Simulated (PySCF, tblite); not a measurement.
# C₂H₆N₂Si₂: diradical character, part 4 of 4

tblite 0.8.0 and PySCF 2.14.0. Atoms count from 0. The steps go on from the part before.

## 17. Diradical character: HF/STO-3G, other SCF options, geometry of multiplicity 1

Job settings and geometry (Å):

```
{"job": {"kind": "bs", "xc": "HF", "basis": "STO-3G", "rks": true, "grid": 1, "scf": {"level_shift": 0.1, "damp": 0.3, "max_cycle": 70}, "x2c": false}, "charge": 0, "high_spin_multiplicity": 3}
Si    -2.410263    -1.115185    -0.363033
N     -2.097977     0.536516     0.209569
C     -0.774068     0.880438     0.312684
C      0.074007    -0.130593    -0.050791
Si     1.930694    -0.011116    -0.032156
N     -0.651945    -1.252915    -0.434507
H     -2.798081     1.225270     0.458044
H     -0.469813     1.870552     0.654074
H      2.506057    -0.250265    -1.393608
H      2.533597    -1.030939     0.883489
H      2.306136     1.357086     0.432340
H     -0.145949    -2.080320    -0.728161
```

Level: HF/STO-3G high-spin, broken-symmetry and restricted single points, gas phase.

What it wrote:

```text
high-spin state, multiplicity 3
damping 0.30 in the first 6 cycles
final grid: 48256 points
cycle   1  E = -756.7786325164  dE =  1.067e+00  |g| = 3.398e-01  |ddm| = 3.332e+00
cycle   2  E = -756.8618010719  dE = -8.317e-02  |g| = 1.081e-01  |ddm| = 4.271e-01
cycle   3  E = -756.8717637477  dE = -9.963e-03  |g| = 5.932e-02  |ddm| = 1.343e-01
cycle   4  E = -756.8752187539  dE = -3.455e-03  |g| = 3.697e-02  |ddm| = 7.646e-02
cycle   5  E = -756.8768194223  dE = -1.601e-03  |g| = 2.645e-02  |ddm| = 4.974e-02
cycle   6  E = -756.8781770894  dE = -1.358e-03  |g| = 1.915e-02  |ddm| = 5.479e-02
cycle   7  E = -756.8789864486  dE = -8.094e-04  |g| = 1.570e-02  |ddm| = 3.975e-02
cycle   8  E = -756.8803327319  dE = -1.346e-03  |g| = 7.994e-03  |ddm| = 9.585e-02
cycle   9  E = -756.8807303883  dE = -3.977e-04  |g| = 2.593e-03  |ddm| = 6.478e-02
cycle  10  E = -756.8807660167  dE = -3.563e-05  |g| = 1.477e-03  |ddm| = 1.761e-02
[... 50 cycles left out ...]
cycle  61  E = -756.8806670387  dE =  1.174e-05  |g| = 1.786e-03  |ddm| = 5.684e-02
cycle  62  E = -756.8806729099  dE = -5.871e-06  |g| = 4.074e-04  |ddm| = 2.307e-02
cycle  63  E = -756.8806625879  dE =  1.032e-05  |g| = 1.676e-03  |ddm| = 4.881e-02
cycle  64  E = -756.8806710508  dE = -8.463e-06  |g| = 9.394e-04  |ddm| = 4.122e-02
cycle  65  E = -756.8806703091  dE =  7.417e-07  |g| = 3.733e-04  |ddm| = 9.351e-03
cycle  66  E = -756.8806694877  dE =  8.214e-07  |g| = 3.636e-04  |ddm| = 5.123e-03
cycle  67  E = -756.8806733290  dE = -3.841e-06  |g| = 6.449e-04  |ddm| = 2.601e-02
cycle  68  E = -756.8806729010  dE =  4.280e-07  |g| = 2.723e-04  |ddm| = 5.070e-03
cycle  69  E = -756.8806804146  dE = -7.514e-06  |g| = 1.192e-03  |ddm| = 4.515e-02
cycle  70  E = -756.8806673667  dE =  1.305e-05  |g| = 1.917e-03  |ddm| = 6.297e-02
SCF not converged, last energy = -756.8806673667

broken-symmetry state, M_S = 0, start: spins of the second site flipped
damping 0.30 in the first 6 cycles
final grid: 48256 points
cycle   1  E = -756.9312949815  dE = -6.601e-02  |g| = 9.744e-02  |ddm| = 4.879e-01
cycle   2  E = -756.9542639046  dE = -2.297e-02  |g| = 8.054e-02  |ddm| = 2.290e-01
cycle   3  E = -756.9691354242  dE = -1.487e-02  |g| = 6.855e-02  |ddm| = 1.777e-01
cycle   4  E = -756.9794098497  dE = -1.027e-02  |g| = 5.924e-02  |ddm| = 1.442e-01
cycle   5  E = -756.9868305439  dE = -7.421e-03  |g| = 5.169e-02  |ddm| = 1.207e-01
cycle   6  E = -756.9949808558  dE = -8.150e-03  |g| = 4.266e-02  |ddm| = 1.572e-01
cycle   7  E = -757.0003860399  dE = -5.405e-03  |g| = 3.583e-02  |ddm| = 1.257e-01
cycle   8  E = -757.0108589821  dE = -1.047e-02  |g| = 2.253e-02  |ddm| = 3.532e-01
cycle   9  E = -757.0123847372  dE = -1.526e-03  |g| = 1.881e-02  |ddm| = 7.296e-02
cycle  10  E = -757.0153496724  dE = -2.965e-03  |g| = 1.045e-02  |ddm| = 1.993e-01
[... 6 cycles left out ...]
cycle  17  E = -757.0162505199  dE = -2.800e-07  |g| = 1.916e-04  |ddm| = 1.561e-03
cycle  18  E = -757.0162506858  dE = -1.660e-07  |g| = 1.834e-04  |ddm| = 8.401e-04
cycle  19  E = -757.0162507622  dE = -7.637e-08  |g| = 1.849e-04  |ddm| = 3.774e-04
cycle  20  E = -757.0162506529  dE =  1.093e-07  |g| = 1.823e-04  |ddm| = 5.159e-04
cycle  21  E = -757.0162501829  dE =  4.700e-07  |g| = 1.734e-04  |ddm| = 2.363e-03
cycle  22  E = -757.0162499616  dE =  2.213e-07  |g| = 1.630e-04  |ddm| = 1.236e-03
cycle  23  E = -757.0162488662  dE =  1.095e-06  |g| = 1.322e-04  |ddm| = 8.557e-03
cycle  24  E = -757.0162486432  dE =  2.230e-07  |g| = 7.892e-05  |ddm| = 4.316e-03
cycle  25  E = -757.0162485971  dE =  4.618e-08  |g| = 4.021e-05  |ddm| = 2.447e-03
cycle  26  E = -757.0162485944  dE =  2.646e-09  |g| = 1.887e-05  |ddm| = 7.487e-04
level shift removed, Fock matrix diagonalised once more
converged SCF energy = -757.0162485944

<S^2> high spin = 2.0806, broken symmetry = 0.0000
E(HS) - E(BS) = 29756.64 cm-1
J_noodleman = -29756.64 cm-1
J_unprojected = -14878.32 cm-1
J_yamaguchi = -14302.26 cm-1

restricted closed-shell singlet
damping 0.30 in the first 6 cycles
final grid: 48256 points
cycle   1  E = -757.0137941266  dE = -3.442e-02  |g| = 6.971e-02  |ddm| = 6.278e-01
cycle   2  E = -757.0156690333  dE = -1.875e-03  |g| = 2.340e-02  |ddm| = 8.984e-02
cycle   3  E = -757.0159721844  dE = -3.032e-04  |g| = 1.444e-02  |ddm| = 3.291e-02
cycle   4  E = -757.0161041673  dE = -1.320e-04  |g| = 9.997e-03  |ddm| = 2.148e-02
cycle   5  E = -757.0161705753  dE = -6.641e-05  |g| = 7.168e-03  |ddm| = 1.508e-02
cycle   6  E = -757.0162193242  dE = -4.875e-05  |g| = 4.299e-03  |ddm| = 1.640e-02
cycle   7  E = -757.0162372643  dE = -1.794e-05  |g| = 2.632e-03  |ddm| = 9.869e-03
cycle   8  E = -757.0162481174  dE = -1.085e-05  |g| = 4.991e-04  |ddm| = 1.329e-02
cycle   9  E = -757.0162485283  dE = -4.109e-07  |g| = 2.086e-04  |ddm| = 2.217e-03
cycle  10  E = -757.0162485884  dE = -6.015e-08  |g| = 6.594e-05  |ddm| = 9.312e-04
cycle  11  E = -757.0162485947  dE = -6.238e-09  |g| = 1.701e-05  |ddm| = 3.142e-04
level shift removed, Fock matrix diagonalised once more
converged SCF energy = -757.0162485947
```

It took 2.4 s on 1 thread of Arm Neoverse V2, shared host; peak memory 0.64 GiB.

Diagnosis: the SCF of the high-spin state did not converge, so J is no result here.

## 18. Diradical character: TPSS/def2-SVP, X2C, other SCF options, geometry of multiplicity 1

Settings changed since step 17:

```diff
@@ -1,2 +1,2 @@
-{"job": {"kind": "bs", "xc": "HF", "basis": "STO-3G", "rks": true, "grid": 1, "scf": {"level_shift": 0.1, "damp": 0.3, "max_cycle": 70}, "x2c": false}, "charge": 0, "high_spin_multiplicity": 3}
+{"job": {"kind": "bs", "xc": "TPSS", "basis": "def2-SVP", "rks": true, "grid": 2, "scf": {"conv": 1e-06, "max_cycle": 83}, "x2c": true}, "charge": 0, "high_spin_multiplicity": 3}
 Si    -2.410263    -1.115185    -0.363033
```

With the program's defaults for keys left out, this is: TPSS/def2-SVP high-spin, broken-symmetry and restricted single points, scalar X2C, gas phase.

What it wrote:

```text
high-spin state, multiplicity 3
final grid: 100488 points
cycle   1  E = -769.0979741482  dE =  6.477e-01  |g| = 3.051e-01  |ddm| = 2.710e+00
cycle   2  E = -768.6607267841  dE =  4.372e-01  |g| = 7.507e-01  |ddm| = 2.350e+00
cycle   3  E = -769.0791685687  dE = -4.184e-01  |g| = 3.138e-01  |ddm| = 2.362e+00
cycle   4  E = -769.1422369790  dE = -6.307e-02  |g| = 6.358e-02  |ddm| = 3.892e-01
cycle   5  E = -769.0549653301  dE =  8.727e-02  |g| = 2.743e-01  |ddm| = 1.244e+00
cycle   6  E = -769.1418149842  dE = -8.685e-02  |g| = 7.972e-02  |ddm| = 1.253e+00
cycle   7  E = -769.1455354243  dE = -3.720e-03  |g| = 3.966e-02  |ddm| = 2.819e-01
cycle   8  E = -769.1463714039  dE = -8.360e-04  |g| = 1.366e-02  |ddm| = 7.678e-02
cycle   9  E = -769.1465284190  dE = -1.570e-04  |g| = 7.190e-03  |ddm| = 4.296e-02
cycle  10  E = -769.1465866825  dE = -5.826e-05  |g| = 4.545e-03  |ddm| = 5.434e-02
cycle  11  E = -769.1466021402  dE = -1.546e-05  |g| = 1.701e-03  |ddm| = 6.919e-03
cycle  12  E = -769.1466058262  dE = -3.686e-06  |g| = 1.478e-03  |ddm| = 1.375e-02
cycle  13  E = -769.1466076427  dE = -1.817e-06  |g| = 5.720e-04  |ddm| = 2.821e-03
cycle  14  E = -769.1466080185  dE = -3.757e-07  |g| = 1.200e-04  |ddm| = 2.435e-03
converged SCF energy = -769.1466080185

broken-symmetry state, M_S = 0, start: spins of the second site flipped
final grid: 100488 points
cycle   1  E = -769.2459460545  dE = -1.056e-01  |g| = 1.669e-01  |ddm| = 1.181e+00
cycle   2  E = -769.1343885099  dE =  1.116e-01  |g| = 4.370e-01  |ddm| = 8.593e-01
cycle   3  E = -769.2696447724  dE = -1.353e-01  |g| = 2.876e-02  |ddm| = 5.740e-01
cycle   4  E = -769.2697398516  dE = -9.508e-05  |g| = 3.216e-02  |ddm| = 6.010e-02
cycle   5  E = -769.2703146781  dE = -5.748e-04  |g| = 1.077e-02  |ddm| = 4.323e-02
cycle   6  E = -769.2703843641  dE = -6.969e-05  |g| = 6.764e-03  |ddm| = 1.830e-02
cycle   7  E = -769.2704230948  dE = -3.873e-05  |g| = 1.695e-03  |ddm| = 1.443e-02
cycle   8  E = -769.2704253261  dE = -2.231e-06  |g| = 1.237e-03  |ddm| = 4.666e-03
cycle   9  E = -769.2704260764  dE = -7.502e-07  |g| = 2.523e-04  |ddm| = 1.404e-03
converged SCF energy = -769.2704260764

<S^2> high spin = 2.0097, broken symmetry = 0.0000
E(HS) - E(BS) = 27174.92 cm-1
J_noodleman = -27174.92 cm-1
J_unprojected = -13587.46 cm-1
J_yamaguchi = -13521.75 cm-1

restricted closed-shell singlet
final grid: 100488 points
cycle   1  E = -769.1267898665  dE =  1.217e-01  |g| = 6.375e-01  |ddm| = 1.208e+00
cycle   2  E = -767.1243281664  dE =  2.002e+00  |g| = 1.989e+00  |ddm| = 3.626e+00
cycle   3  E = -769.2623313605  dE = -2.138e+00  |g| = 1.624e-01  |ddm| = 3.392e+00
cycle   4  E = -769.2509125953  dE =  1.142e-02  |g| = 2.698e-01  |ddm| = 4.487e-01
cycle   5  E = -769.2695911017  dE = -1.868e-02  |g| = 5.637e-02  |ddm| = 2.984e-01
cycle   6  E = -769.2703079440  dE = -7.168e-04  |g| = 2.186e-02  |ddm| = 7.253e-02
cycle   7  E = -769.2704148475  dE = -1.069e-04  |g| = 5.369e-03  |ddm| = 2.313e-02
cycle   8  E = -769.2704258064  dE = -1.096e-05  |g| = 1.068e-03  |ddm| = 9.584e-03
cycle   9  E = -769.2704261225  dE = -3.162e-07  |g| = 1.757e-04  |ddm| = 1.466e-03
converged SCF energy = -769.2704261225
```

It took 50 s on 1 thread of Arm Neoverse V2, shared host; peak memory 0.64 GiB.

The broken-symmetry state collapsed to a closed shell, so its J has no meaning.

Key values:

| quantity | value |
| --- | --- |
| closed shell less high spin | -77.7 kcal/mol |

## 19. Spin gaps side by side

J for H = −2J S1·S2; the gap is low spin less high spin (projected; unprojected where the broken-symmetry state collapsed; or NEVPT2):

| step | level | geometry | J (cm⁻¹) | gap (kcal/mol) | time |
| --- | --- | --- | --- | --- | --- |
| 5 | CASSCF and SC-NEVPT2/def2-SVP (2,2) | geometry of multiplicity 3 | – | -47.1 | 7.3 s |
| 6 | CASSCF and SC-NEVPT2/def2-SVP (4,4) | geometry of multiplicity 3 | – | -47.8 | 4.7 s |
| 8 | TPSS/def2-SVP | geometry of multiplicity 3 | – | -42.2 | 52 s |
| 9 | M06-2X/def2-SVP | geometry of multiplicity 3 | – | -44.1 | 48 s |
| 11 | TPSS/def2-SVP, X2C, other SCF options | geometry of multiplicity 3 | – | -42.1 | 45 s |
| 12 | CASSCF and SC-NEVPT2/def2-SVP (2,2) | geometry of multiplicity 1 | – | -88.7 | 8 s |
| 13 | CASSCF and SC-NEVPT2/def2-SVP (4,4) | geometry of multiplicity 1 | – | -91.0 | 4.9 s |
| 14 | HF/def2-SVP | geometry of multiplicity 1 | – | -68.7 | 5.3 s |
| 15 | TPSS/def2-SVP | geometry of multiplicity 1 | – | -77.8 | 58 s |
| 16 | M06-2X/def2-SVP | geometry of multiplicity 1 | – | -85.0 | 46 s |
| 18 | TPSS/def2-SVP, X2C, other SCF options | geometry of multiplicity 1 | – | -77.7 | 50 s |

CASSCF times leave out a start SCF that an earlier step had already made.

## 20. What came out

What follows sums up all 4 parts.

| quantity | value |
| --- | --- |
| low less high spin (NEVPT2) (step 5, CASSCF and SC-NEVPT2/def2-SVP (2,2), geometry of multiplicity 3) | -47.1 kcal/mol |
| diradical index y0 (step 5, CASSCF and SC-NEVPT2/def2-SVP (2,2), geometry of multiplicity 3) | 0.12 |
| zero-field D (step 5, CASSCF and SC-NEVPT2/def2-SVP (2,2), geometry of multiplicity 3) | -0.061 cm⁻¹ |
| relaxed multiplicity 1 less 3 (PBE0-D3(BJ)/def2-SVP, unprojected, ⟨S²⟩ 0.00 and 2.01) | -62.4 kcal/mol |
| runs | 1 failed, 0 ended on unsound input |

In words: Step 7 is set aside for J and the spin gap: the broken-symmetry state has ⟨S²⟩ 0.40 where antiparallel sites give about 1.0, so the electrons meant to stay apart are largely paired. Step 10 is set aside for J and the spin gap: the basis is very small. In steps 5, 6, 12, 13 y0 is under 0.15: in the low-spin state the magnetic electrons pair up in one orbital, so J is a formal number and only the gap is given.
